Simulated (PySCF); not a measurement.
# Solver options tried on H2O3Sn, part 3 of 4

PySCF 2.14.0; each run moves one setting of the base script, with the edits that it forces. Earlier steps stand in the parts before.

## Step 5: Damping 0.8

Edit 3 changes damping: none → 0.8.

The input, input.py:

```python
from pyscf import gto, scf, mcscf

mol = gto.M(
    atom='Sn 0.0766 -0.0006 -0.0488; O 1.4353 0.0386 -1.286; O 0.0569 -0.2588 1.8939; O -1.8706 0.2135 -0.2949; H -0.8571 -0.216 2.2096; H -2.1057 0.3593 -1.2206',
    basis='crenbl',
    ecp={'Sn': 'crenbl', 'O': 'crenbl'},
    charge=0,
    spin=0,
    symmetry=True,
    verbose=4,
)
mf = scf.RHF(mol)
mf.damp = 0.8
mf.diis_start_cycle = 8
mf.kernel()
mc = mcscf.CASCI(mf, 6, 4)
mc.kernel()
mc.analyze()
mf.dip_moment()
print('orbital energies (hartree):', mf.mo_energy[..., max(0, mol.nelec[1]-3):mol.nelec[0]+3].round(4))
```

Launch:

```bash
> OMP_NUM_THREADS=1 python input.py
```

The program printed:

```text
[lines on the frontier levels of each cycle are left out]
[... 33 set-up lines left out, the same as in an earlier log ...]
damping factor = 0.8
[... 2 set-up lines left out, the same as in an earlier log ...]
diis_start_cycle = 8
[... 9 set-up lines left out, the same as in an earlier log ...]
init E= -99.6662912917347
cycle= 1 E= -115.94473285264  delta_E= -16.3  |g|= 1.43  |ddm|= 8.27
cycle= 2 E= -116.080154220815  delta_E= -0.135  |g|= 1.05  |ddm|= 0.375
cycle= 3 E= -116.14906522331  delta_E= -0.0689  |g|= 0.786  |ddm|= 0.292
cycle= 4 E= -116.186160250634  delta_E= -0.0371  |g|= 0.592  |ddm|= 0.231
cycle= 5 E= -116.206823828989  delta_E= -0.0207  |g|= 0.448  |ddm|= 0.18
cycle= 6 E= -116.218592987385  delta_E= -0.0118  |g|= 0.342  |ddm|= 0.138
cycle= 7 E= -116.22541910299  delta_E= -0.00683  |g|= 0.262  |ddm|= 0.106
cycle= 8 E= -116.235137955773  delta_E= -0.00972  |g|= 0.0823  |ddm|= 0.395
cycle= 9 E= -116.236074997059  delta_E= -0.000937  |g|= 0.0311  |ddm|= 0.129
cycle= 10 E= -116.236251585246  delta_E= -0.000177  |g|= 0.00915  |ddm|= 0.0322
cycle= 11 E= -116.236293912408  delta_E= -4.23e-05  |g|= 0.00538  |ddm|= 0.0121
cycle= 12 E= -116.23632066788  delta_E= -2.68e-05  |g|= 0.00249  |ddm|= 0.0283
cycle= 13 E= -116.23632665719  delta_E= -5.99e-06  |g|= 0.00127  |ddm|= 0.00999
cycle= 14 E= -116.236329162509  delta_E= -2.51e-06  |g|= 0.000342  |ddm|= 0.0112
cycle= 15 E= -116.236329367457  delta_E= -2.05e-07  |g|= 9.96e-05  |ddm|= 0.00277
cycle= 16 E= -116.236329380302  delta_E= -1.28e-08  |g|= 2.63e-05  |ddm|= 0.00051
cycle= 17 E= -116.23632938114  delta_E= -8.39e-10  |g|= 1.32e-05  |ddm|= 8.18e-05
Extra cycle  E= -116.236329381256  delta_E= -1.15e-10  |g|= 9.67e-06  |ddm|= 2.52e-05
converged SCF energy = -116.236329381256

******** <class 'pyscf.mcscf.casci.CASCI'> ********
CAS (2e+2e, 6o), ncore = 15, nvir = 67
natorb = False
canonicalization = True
sorting_mo_energy = False
******** <class 'pyscf.fci.direct_spin1.FCISolver'> ********
max. cycles = 200
conv_tol = 1e-08
davidson only = False
linear dependence = 1e-12
level shift = 0.001
max iter space = 12
nroots = 1
pspace_size = 400
spin = None
Density matrix diagonal elements [1.99064915e+00 1.98606457e+00 4.30996927e-03 1.32660795e-02
 5.19066445e-03 5.19572265e-04]
CASCI converged
CASCI E = -116.243945156540  E(CI) = -5.21367729169432  S^2 = 0.0000000
Natural occ [1.99120741e+00 1.98758877e+00 1.17418734e-02 8.38224278e-03
 1.07242879e-03 7.27686589e-06]
Natural orbital (expansion on meta-Lowdin AOs) in CAS space
               #1        #2        #3        #4        #5
0 Sn 5s          0.07048  -0.00017   0.00004  -0.39550   0.50598
0 Sn 6s         -0.00629  -0.00015   0.00003  -0.06570   0.07972
0 Sn 7s         -0.01968   0.00017  -0.00003   0.15131  -0.21676
0 Sn 5px         0.00446   0.00059   0.00509  -0.03554  -0.03839
0 Sn 5py        -0.00108   0.00608   0.05475   0.00953   0.00765
0 Sn 5pz         0.00495   0.00081   0.00733  -0.04648  -0.03046
0 Sn 6px        -0.01994   0.00564   0.00511  -0.00418   0.14155
0 Sn 6py         0.00009   0.06208   0.05468  -0.01587  -0.01210
0 Sn 6pz         0.01326   0.00829   0.00732   0.12144  -0.00798
0 Sn 7px         0.03620   0.01737   0.08603  -0.24938  -0.41880
0 Sn 7py        -0.01249   0.19195   0.92385   0.08046   0.06745
0 Sn 7pz         0.06814   0.02565   0.12367  -0.42769  -0.21283
0 Sn 4dxy       -0.00861   0.05442  -0.00773  -0.00522   0.01426
0 Sn 4dyz        0.07449   0.01267  -0.00179  -0.00127  -0.05404
0 Sn 4dz^2      -0.02290  -0.00282   0.00073  -0.02909   0.05165
0 Sn 4dxz       -0.04878  -0.00367   0.00098   0.06001  -0.04675
0 Sn 4dx2-y2     0.00395  -0.01139   0.00377  -0.00102   0.00080
0 Sn 5dxy        0.00763  -0.04344   0.00678   0.00857  -0.01055
0 Sn 5dyz       -0.06934  -0.01003   0.00156  -0.02851   0.02970
0 Sn 5dz^2       0.02955   0.00220  -0.00043   0.03995  -0.05268
0 Sn 5dxz        0.04273   0.00287  -0.00057  -0.04115   0.06216
0 Sn 5dx2-y2     0.01165  -0.05801   0.02069  -0.01973  -0.00431
0 Sn 6dxy        0.00801  -0.04542   0.00907  -0.00082  -0.02088
0 Sn 6dyz       -0.06351  -0.01085   0.00213   0.06036   0.10096
0 Sn 6dz^2       0.01212   0.00237  -0.00175   0.00337  -0.05663
0 Sn 6dxz        0.04121   0.00307  -0.00239  -0.09892   0.01786
0 Sn 6dx2-y2    -0.00056   0.00645  -0.00222   0.00699   0.00560
0 Sn 7dxy       -0.00376   0.02278  -0.00238   0.00278   0.01080
0 Sn 7dyz        0.03146   0.00547  -0.00057  -0.04385  -0.06241
0 Sn 7dz^2      -0.00640  -0.00125   0.00063  -0.00785   0.04149
0 Sn 7dxz       -0.02150  -0.00158   0.00085   0.05985  -0.00038
0 Sn 7dx2-y2    -0.00164   0.00996  -0.00526   0.00410   0.00038
1 O 2s          -0.04216  -0.00008   0.00001   0.05411  -0.07165
1 O 3s           0.00769   0.00003  -0.00001  -0.02061   0.03170
1 O 4s          -0.00147   0.00008  -0.00001  -0.05264   0.07069
1 O 5s          -0.01069  -0.00006   0.00001   0.06070  -0.08128
1 O 2px          0.73248   0.08704  -0.02150   0.30041  -0.22361
1 O 2py         -0.14233   0.93805  -0.23148  -0.01212  -0.02086
1 O 2pz          0.55012   0.12536  -0.03094  -0.11692   0.31031
1 O 3px          0.05038   0.00693   0.00785  -0.02940  -0.08042
1 O 3py         -0.00926   0.07690   0.08397   0.01428   0.01053
1 O 3pz          0.02962   0.01001   0.01129  -0.08490  -0.02407
1 O 4px          0.02221   0.00276  -0.00048   0.02409  -0.02669
1 O 4py         -0.00403   0.03032  -0.00523   0.00032  -0.00113
1 O 4pz          0.01367   0.00400  -0.00069  -0.01885   0.02672
1 O 5px          0.01325   0.00211   0.00607  -0.04285  -0.02630
1 O 5py         -0.00243   0.02375   0.06507   0.00906   0.00805
1 O 5pz          0.00684   0.00304   0.00873  -0.03735  -0.04256
2 O 2s          -0.00924   0.00002  -0.00001  -0.00283  -0.11523
2 O 3s          -0.01476   0.00000  -0.00000   0.04177   0.03339
2 O 4s          -0.00966   0.00002  -0.00000   0.06423   0.05819
2 O 5s          -0.00127  -0.00002   0.00000  -0.04698  -0.08744
2 O 2px          0.03078  -0.01284  -0.01002  -0.04710  -0.02764
2 O 2py         -0.01630  -0.13436  -0.10841  -0.01489   0.02820
2 O 2pz          0.10044  -0.01798  -0.01451   0.14399  -0.19144
2 O 3px          0.00558   0.00035   0.00876  -0.07955  -0.07867
2 O 3py          0.00141   0.00871   0.09334  -0.00092   0.00655
2 O 3pz         -0.01427   0.00123   0.01248   0.06213   0.00577
2 O 4px          0.00104  -0.00042   0.00011  -0.02543  -0.01100
2 O 4py          0.00016  -0.00329   0.00103  -0.00142   0.00305
2 O 4pz         -0.00188  -0.00042   0.00014   0.02828  -0.01510
2 O 5px          0.00328   0.00069   0.00603  -0.02813  -0.04241
2 O 5py          0.00072   0.00962   0.06450   0.00053   0.00102
2 O 5pz         -0.00759   0.00131   0.00863   0.01560   0.02189
3 O 2s           0.00289   0.00061  -0.00012   0.14782  -0.00695
3 O 3s          -0.00296   0.00046  -0.00007   0.02131  -0.03704
3 O 4s           0.01053   0.00003  -0.00001  -0.05335  -0.06613
3 O 5s          -0.00933   0.00031  -0.00005   0.12977   0.04729
3 O 2px          0.27726  -0.01250  -0.00977  -0.17027   0.15180
3 O 2py         -0.01375  -0.12873  -0.10604  -0.00430  -0.02827
3 O 2pz         -0.08550  -0.01712  -0.01422   0.14880   0.10668
3 O 3px          0.00323  -0.00001   0.00889   0.06001   0.06741
3 O 3py          0.00108   0.00630   0.09463  -0.00513  -0.01127
3 O 3pz         -0.00525   0.00099   0.01264  -0.00491   0.03874
3 O 4px          0.01002  -0.00051   0.00015   0.00111   0.03238
3 O 4py         -0.00018  -0.00367   0.00140  -0.00441  -0.00697
3 O 4pz         -0.00457  -0.00047   0.00018   0.03176   0.02978
3 O 5px         -0.00690   0.00056   0.00608   0.03955   0.01480
3 O 5py          0.00077   0.00838   0.06496   0.00100  -0.00064
3 O 5pz          0.00151   0.00120   0.00868  -0.03556  -0.00473
4 H 1s           0.01529   0.00005  -0.00001  -0.14948  -0.10803
4 H 2s           0.00344   0.00012  -0.00002  -0.10959   0.01534
4 H 3s           0.00063   0.00000   0.00000  -0.05376   0.00609
4 H 4s           0.00197   0.00009  -0.00001  -0.02622   0.00570
5 H 1s          -0.03175  -0.00032   0.00006   0.32490   0.19852
5 H 2s          -0.01580  -0.00024   0.00004   0.28480   0.20852
5 H 3s          -0.00520  -0.00011   0.00002   0.12405   0.09519
5 H 4s          -0.00686  -0.00009   0.00001   0.08461   0.05845
               #6
0 Sn 5s          0.13971
0 Sn 6s         -0.01527
0 Sn 7s         -0.00551
0 Sn 5px         0.05577
0 Sn 5py         0.00183
0 Sn 5pz        -0.05248
0 Sn 6px        -0.13214
0 Sn 6py        -0.00426
0 Sn 6pz         0.12371
0 Sn 7px         0.31256
0 Sn 7py         0.02082
0 Sn 7pz        -0.37285
0 Sn 4dxy        0.00746
0 Sn 4dyz       -0.01697
0 Sn 4dz^2      -0.01918
0 Sn 4dxz       -0.01155
0 Sn 4dx2-y2     0.00041
0 Sn 5dxy       -0.00057
0 Sn 5dyz        0.00119
0 Sn 5dz^2      -0.00106
0 Sn 5dxz        0.00290
0 Sn 5dx2-y2     0.01468
0 Sn 6dxy       -0.02272
0 Sn 6dyz        0.05675
0 Sn 6dz^2       0.04985
0 Sn 6dxz        0.03237
0 Sn 6dx2-y2    -0.00758
0 Sn 7dxy        0.01513
0 Sn 7dyz       -0.03458
0 Sn 7dz^2      -0.03830
0 Sn 7dxz       -0.02347
0 Sn 7dx2-y2    -0.00258
1 O 2s          -0.01392
1 O 3s          -0.10503
1 O 4s          -0.11188
1 O 5s           0.05733
1 O 2px         -0.04020
1 O 2py         -0.00315
1 O 2pz          0.05092
1 O 3px         -0.01184
1 O 3py          0.00202
1 O 3pz         -0.00748
1 O 4px         -0.00197
1 O 4py         -0.00019
1 O 4pz          0.00266
1 O 5px         -0.00825
1 O 5py          0.00140
1 O 5pz         -0.00491
2 O 2s          -0.15518
2 O 3s          -0.01820
2 O 4s           0.07668
2 O 5s          -0.15636
2 O 2px         -0.21530
2 O 2py          0.02544
2 O 2pz         -0.04040
2 O 3px         -0.02331
2 O 3py         -0.00567
2 O 3pz          0.05861
2 O 4px         -0.05070
2 O 4py          0.00218
2 O 4pz          0.01899
2 O 5px          0.03602
2 O 5py         -0.00599
[... 85 lines left out ...]
<mo_coeff-mcscf|mo_coeff-hf>  59     60       0.91082229
<mo_coeff-mcscf|mo_coeff-hf>  60     59       0.93214621
<mo_coeff-mcscf|mo_coeff-hf>  61     61       0.99690607
<mo_coeff-mcscf|mo_coeff-hf>  62     63       0.99100340
<mo_coeff-mcscf|mo_coeff-hf>  63     62       0.97785177
<mo_coeff-mcscf|mo_coeff-hf>  64     64       0.94580190
<mo_coeff-mcscf|mo_coeff-hf>  65     65       0.93280514
<mo_coeff-mcscf|mo_coeff-hf>  66     66       0.97313371
<mo_coeff-mcscf|mo_coeff-hf>  67     67       0.99945082
<mo_coeff-mcscf|mo_coeff-hf>  68     68       0.99901020
<mo_coeff-mcscf|mo_coeff-hf>  69     69       0.99999958
<mo_coeff-mcscf|mo_coeff-hf>  70     70       0.99999950
<mo_coeff-mcscf|mo_coeff-hf>  71     71       0.99999949
<mo_coeff-mcscf|mo_coeff-hf>  72     72       0.99999824
<mo_coeff-mcscf|mo_coeff-hf>  73     73       0.99999796
<mo_coeff-mcscf|mo_coeff-hf>  74     74       0.99999996
<mo_coeff-mcscf|mo_coeff-hf>  75     75       0.99885415
<mo_coeff-mcscf|mo_coeff-hf>  76     76       0.99885422
<mo_coeff-mcscf|mo_coeff-hf>  77     78       0.85420560
<mo_coeff-mcscf|mo_coeff-hf>  77     81      -0.49841312
<mo_coeff-mcscf|mo_coeff-hf>  78     77       0.97409017
<mo_coeff-mcscf|mo_coeff-hf>  79     79       0.72449370
<mo_coeff-mcscf|mo_coeff-hf>  79     82       0.55304591
<mo_coeff-mcscf|mo_coeff-hf>  80     78       0.47427295
<mo_coeff-mcscf|mo_coeff-hf>  80     81       0.86361677
<mo_coeff-mcscf|mo_coeff-hf>  81     79       0.60886222
<mo_coeff-mcscf|mo_coeff-hf>  81     80      -0.57552071
<mo_coeff-mcscf|mo_coeff-hf>  81     82      -0.48635067
<mo_coeff-mcscf|mo_coeff-hf>  82     80       0.72991201
<mo_coeff-mcscf|mo_coeff-hf>  82     82      -0.65390625
<mo_coeff-mcscf|mo_coeff-hf>  83     83       0.91210825
<mo_coeff-mcscf|mo_coeff-hf>  84     84       0.81719741
<mo_coeff-mcscf|mo_coeff-hf>  84     85      -0.50253813
<mo_coeff-mcscf|mo_coeff-hf>  85     84       0.54129038
<mo_coeff-mcscf|mo_coeff-hf>  85     85       0.83661371
<mo_coeff-mcscf|mo_coeff-hf>  86     86       0.96892973
<mo_coeff-mcscf|mo_coeff-hf>  87     87       0.96736395
<mo_coeff-mcscf|mo_coeff-hf>  88     88       0.98032086
** Largest CI components **
  [alpha occ-orbitals] [beta occ-orbitals]            CI coefficient
  [0 1]                [0 1]                           0.993533243456
 ** Mulliken pop on meta-lowdin orthogonal AOs  **
 ** Mulliken pop  **
pop of  0 Sn 5s           0.90791
pop of  0 Sn 6s           0.01760
pop of  0 Sn 7s           0.02495
pop of  0 Sn 5px          0.00150
pop of  0 Sn 5py          0.00016
pop of  0 Sn 5pz          0.00147
pop of  0 Sn 6px          0.02869
pop of  0 Sn 6py          0.01543
pop of  0 Sn 6pz          0.02753
pop of  0 Sn 7px          0.05219
pop of  0 Sn 7py          0.14529
pop of  0 Sn 7pz          0.06244
pop of  0 Sn 4dxy         0.54134
pop of  0 Sn 4dyz         0.55304
pop of  0 Sn 4dz^2        0.54514
pop of  0 Sn 4dxz         0.54089
pop of  0 Sn 4dx2-y2      1.98095
pop of  0 Sn 5dxy         1.36752
pop of  0 Sn 5dyz         1.33589
pop of  0 Sn 5dz^2        1.33051
pop of  0 Sn 5dxz         1.33638
pop of  0 Sn 5dx2-y2      0.01498
pop of  0 Sn 6dxy         0.02721
pop of  0 Sn 6dyz         0.01996
pop of  0 Sn 6dz^2        0.01459
pop of  0 Sn 6dxz         0.01628
pop of  0 Sn 6dx2-y2      0.00188
pop of  0 Sn 7dxy         0.06894
pop of  0 Sn 7dyz         0.08435
pop of  0 Sn 7dz^2        0.08280
pop of  0 Sn 7dxz         0.07778
pop of  0 Sn 7dx2-y2      0.01313
pop of  1 O 2s            1.90927
pop of  1 O 3s            0.00843
pop of  1 O 4s            0.00822
pop of  1 O 5s            0.05246
pop of  1 O 2px           1.62328
pop of  1 O 2py           1.85217
pop of  1 O 2pz           1.70046
pop of  1 O 3px           0.01694
pop of  1 O 3py           0.01521
pop of  1 O 3pz           0.01637
pop of  1 O 4px           0.00300
pop of  1 O 4py           0.00202
pop of  1 O 4pz           0.00282
pop of  1 O 5px           0.00183
pop of  1 O 5py           0.00194
pop of  1 O 5pz           0.00178
pop of  2 O 2s            1.71556
pop of  2 O 3s            0.01527
pop of  2 O 4s            0.00691
pop of  2 O 5s            0.04902
pop of  2 O 2px           1.57788
pop of  2 O 2py           1.95542
pop of  2 O 2pz           1.72693
pop of  2 O 3px           0.00786
pop of  2 O 3py           0.01221
pop of  2 O 3pz           0.01740
pop of  2 O 4px           0.00089
pop of  2 O 4py           0.00202
pop of  2 O 4pz           0.00387
pop of  2 O 5px           0.00184
pop of  2 O 5py           0.00164
pop of  2 O 5pz           0.00127
pop of  3 O 2s            1.71327
pop of  3 O 3s            0.01371
pop of  3 O 4s            0.00672
pop of  3 O 5s            0.04900
pop of  3 O 2px           1.77131
pop of  3 O 2py           1.94964
pop of  3 O 2pz           1.55997
pop of  3 O 3px           0.01815
pop of  3 O 3py           0.01012
pop of  3 O 3pz           0.00890
pop of  3 O 4px           0.00399
pop of  3 O 4py           0.00202
pop of  3 O 4pz           0.00097
pop of  3 O 5px           0.00138
pop of  3 O 5py           0.00093
pop of  3 O 5pz           0.00207
pop of  4 H 1s            0.64386
pop of  4 H 2s            0.01382
pop of  4 H 3s            0.00621
pop of  4 H 4s            0.00073
pop of  5 H 1s            0.65116
pop of  5 H 2s            0.01414
pop of  5 H 3s            0.00615
pop of  5 H 4s            0.00086
 ** Mulliken atomic charges  **
charge of    0Sn =      2.76126
charge of    1O =     -1.21619
charge of    2O =     -1.09599
charge of    3O =     -1.11216
charge of    4H =      0.33538
charge of    5H =      0.32769
Mulliken spin population analysis on meta-Lowdin AOs:
 ** Mulliken pop on meta-lowdin orthogonal AOs  **
 ** Mulliken pop  **
pop of  0 Sn 5s          -0.00000
pop of  0 Sn 6s           0.00000
pop of  0 Sn 7s           0.00000
pop of  0 Sn 5px         -0.00000
pop of  0 Sn 5py         -0.00000
pop of  0 Sn 5pz         -0.00000
pop of  0 Sn 6px         -0.00000
pop of  0 Sn 6py         -0.00000
pop of  0 Sn 6pz          0.00000
pop of  0 Sn 7px         -0.00000
pop of  0 Sn 7py         -0.00000
pop of  0 Sn 7pz         -0.00000
pop of  0 Sn 4dxy        -0.00000
pop of  0 Sn 4dyz        -0.00000
pop of  0 Sn 4dz^2       -0.00000
pop of  0 Sn 4dxz        -0.00000
pop of  0 Sn 4dx2-y2     -0.00000
pop of  0 Sn 5dxy         0.00000
pop of  0 Sn 5dyz        -0.00000
pop of  0 Sn 5dz^2        0.00000
pop of  0 Sn 5dxz         0.00000
pop of  0 Sn 5dx2-y2      0.00000
pop of  0 Sn 6dxy        -0.00000
pop of  0 Sn 6dyz        -0.00000
pop of  0 Sn 6dz^2       -0.00000
pop of  0 Sn 6dxz        -0.00000
pop of  0 Sn 6dx2-y2     -0.00000
pop of  0 Sn 7dxy        -0.00000
pop of  0 Sn 7dyz        -0.00000
pop of  0 Sn 7dz^2       -0.00000
pop of  0 Sn 7dxz        -0.00000
pop of  0 Sn 7dx2-y2     -0.00000
pop of  1 O 2s            0.00000
pop of  1 O 3s           -0.00000
pop of  1 O 4s            0.00000
pop of  1 O 5s           -0.00000
pop of  1 O 2px           0.00000
pop of  1 O 2py           0.00000
pop of  1 O 2pz          -0.00000
pop of  1 O 3px          -0.00000
pop of  1 O 3py           0.00000
pop of  1 O 3pz          -0.00000
pop of  1 O 4px          -0.00000
pop of  1 O 4py          -0.00000
pop of  1 O 4pz          -0.00000
pop of  1 O 5px           0.00000
pop of  1 O 5py          -0.00000
pop of  1 O 5pz           0.00000
pop of  2 O 2s            0.00000
pop of  2 O 3s           -0.00000
pop of  2 O 4s           -0.00000
pop of  2 O 5s            0.00000
pop of  2 O 2px          -0.00000
pop of  2 O 2py          -0.00000
pop of  2 O 2pz           0.00000
pop of  2 O 3px          -0.00000
pop of  2 O 3py          -0.00000
pop of  2 O 3pz           0.00000
pop of  2 O 4px          -0.00000
pop of  2 O 4py          -0.00000
pop of  2 O 4pz          -0.00000
pop of  2 O 5px          -0.00000
pop of  2 O 5py          -0.00000
pop of  2 O 5pz          -0.00000
pop of  3 O 2s           -0.00000
pop of  3 O 3s           -0.00000
pop of  3 O 4s           -0.00000
pop of  3 O 5s           -0.00000
pop of  3 O 2px          -0.00000
pop of  3 O 2py          -0.00000
pop of  3 O 2pz          -0.00000
pop of  3 O 3px          -0.00000
pop of  3 O 3py          -0.00000
pop of  3 O 3pz          -0.00000
pop of  3 O 4px          -0.00000
pop of  3 O 4py          -0.00000
pop of  3 O 4pz          -0.00000
pop of  3 O 5px          -0.00000
pop of  3 O 5py           0.00000
pop of  3 O 5pz          -0.00000
pop of  4 H 1s            0.00000
pop of  4 H 2s           -0.00000
pop of  4 H 3s           -0.00000
pop of  4 H 4s           -0.00000
pop of  5 H 1s           -0.00000
pop of  5 H 2s           -0.00000
pop of  5 H 3s           -0.00000
pop of  5 H 4s           -0.00000
 ** Mulliken atomic charges  **
charge of    0Sn =     14.00000
charge of    1O =      6.00000
charge of    2O =      6.00000
charge of    3O =      6.00000
charge of    4H =      1.00000
charge of    5H =      1.00000
spop of 0 Sn 5s        -0.00000
spop of 0 Sn 6s         0.00000
spop of 0 Sn 7s         0.00000
spop of 0 Sn 5px       -0.00000
spop of 0 Sn 5py       -0.00000
spop of 0 Sn 5pz       -0.00000
spop of 0 Sn 6px       -0.00000
spop of 0 Sn 6py       -0.00000
spop of 0 Sn 6pz        0.00000
spop of 0 Sn 7px       -0.00000
spop of 0 Sn 7py       -0.00000
spop of 0 Sn 7pz       -0.00000
spop of 0 Sn 4dxy      -0.00000
spop of 0 Sn 4dyz      -0.00000
spop of 0 Sn 4dz^2     -0.00000
spop of 0 Sn 4dxz      -0.00000
spop of 0 Sn 4dx2-y2   -0.00000
spop of 0 Sn 5dxy       0.00000
spop of 0 Sn 5dyz      -0.00000
spop of 0 Sn 5dz^2      0.00000
spop of 0 Sn 5dxz       0.00000
spop of 0 Sn 5dx2-y2    0.00000
spop of 0 Sn 6dxy      -0.00000
spop of 0 Sn 6dyz      -0.00000
spop of 0 Sn 6dz^2     -0.00000
spop of 0 Sn 6dxz      -0.00000
spop of 0 Sn 6dx2-y2   -0.00000
spop of 0 Sn 7dxy      -0.00000
spop of 0 Sn 7dyz      -0.00000
spop of 0 Sn 7dz^2     -0.00000
spop of 0 Sn 7dxz      -0.00000
spop of 0 Sn 7dx2-y2   -0.00000
spop of 1 O 2s          0.00000
spop of 1 O 3s         -0.00000
spop of 1 O 4s          0.00000
spop of 1 O 5s         -0.00000
spop of 1 O 2px         0.00000
spop of 1 O 2py         0.00000
spop of 1 O 2pz        -0.00000
spop of 1 O 3px        -0.00000
spop of 1 O 3py         0.00000
spop of 1 O 3pz        -0.00000
spop of 1 O 4px        -0.00000
spop of 1 O 4py        -0.00000
spop of 1 O 4pz        -0.00000
spop of 1 O 5px         0.00000
spop of 1 O 5py        -0.00000
spop of 1 O 5pz         0.00000
spop of 2 O 2s          0.00000
spop of 2 O 3s         -0.00000
spop of 2 O 4s         -0.00000
spop of 2 O 5s          0.00000
spop of 2 O 2px        -0.00000
spop of 2 O 2py        -0.00000
spop of 2 O 2pz         0.00000
spop of 2 O 3px        -0.00000
spop of 2 O 3py        -0.00000
spop of 2 O 3pz         0.00000
spop of 2 O 4px        -0.00000
spop of 2 O 4py        -0.00000
spop of 2 O 4pz        -0.00000
spop of 2 O 5px        -0.00000
spop of 2 O 5py        -0.00000
spop of 2 O 5pz        -0.00000
spop of 3 O 2s         -0.00000
spop of 3 O 3s         -0.00000
spop of 3 O 4s         -0.00000
spop of 3 O 5s         -0.00000
spop of 3 O 2px        -0.00000
spop of 3 O 2py        -0.00000
spop of 3 O 2pz        -0.00000
spop of 3 O 3px        -0.00000
spop of 3 O 3py        -0.00000
spop of 3 O 3pz        -0.00000
spop of 3 O 4px        -0.00000
spop of 3 O 4py        -0.00000
spop of 3 O 4pz        -0.00000
spop of 3 O 5px        -0.00000
spop of 3 O 5py         0.00000
spop of 3 O 5pz        -0.00000
spop of 4 H 1s          0.00000
spop of 4 H 2s         -0.00000
spop of 4 H 3s         -0.00000
spop of 4 H 4s         -0.00000
spop of 5 H 1s         -0.00000
spop of 5 H 2s         -0.00000
spop of 5 H 3s         -0.00000
spop of 5 H 4s         -0.00000
Mulliken atomic spins:
spin of  0Sn =      0.00000
spin of  1O =      0.00000
spin of  2O =      0.00000
spin of  3O =      0.00000
spin of  4H =      0.00000
spin of  5H =      0.00000
Dipole moment(X, Y, Z, Debye): -3.73095,  0.30234,  0.33497
orbital energies (hartree): [-0.4634 -0.4489 -0.4468  0.0304  0.0397  0.1136]
```

Run time: 3.5 s. Hardware: 1 thread of Arm Neoverse N1, shared host.

Result: E(SCF) = -116.236329 Eh (no change), 17 cycles, E(CAS) − E(SCF) = -0.00762 Eh, μ = 3.76 D (of the SCF density).

The script also starts DIIS later, which adds to the count of cycles.

Natural occupations of the active orbitals: 1.99, 1.99, 0.01, 0.01, 0.00, 0.00. All lie within 0.1 of a whole number.

[end of part 3 of 4]
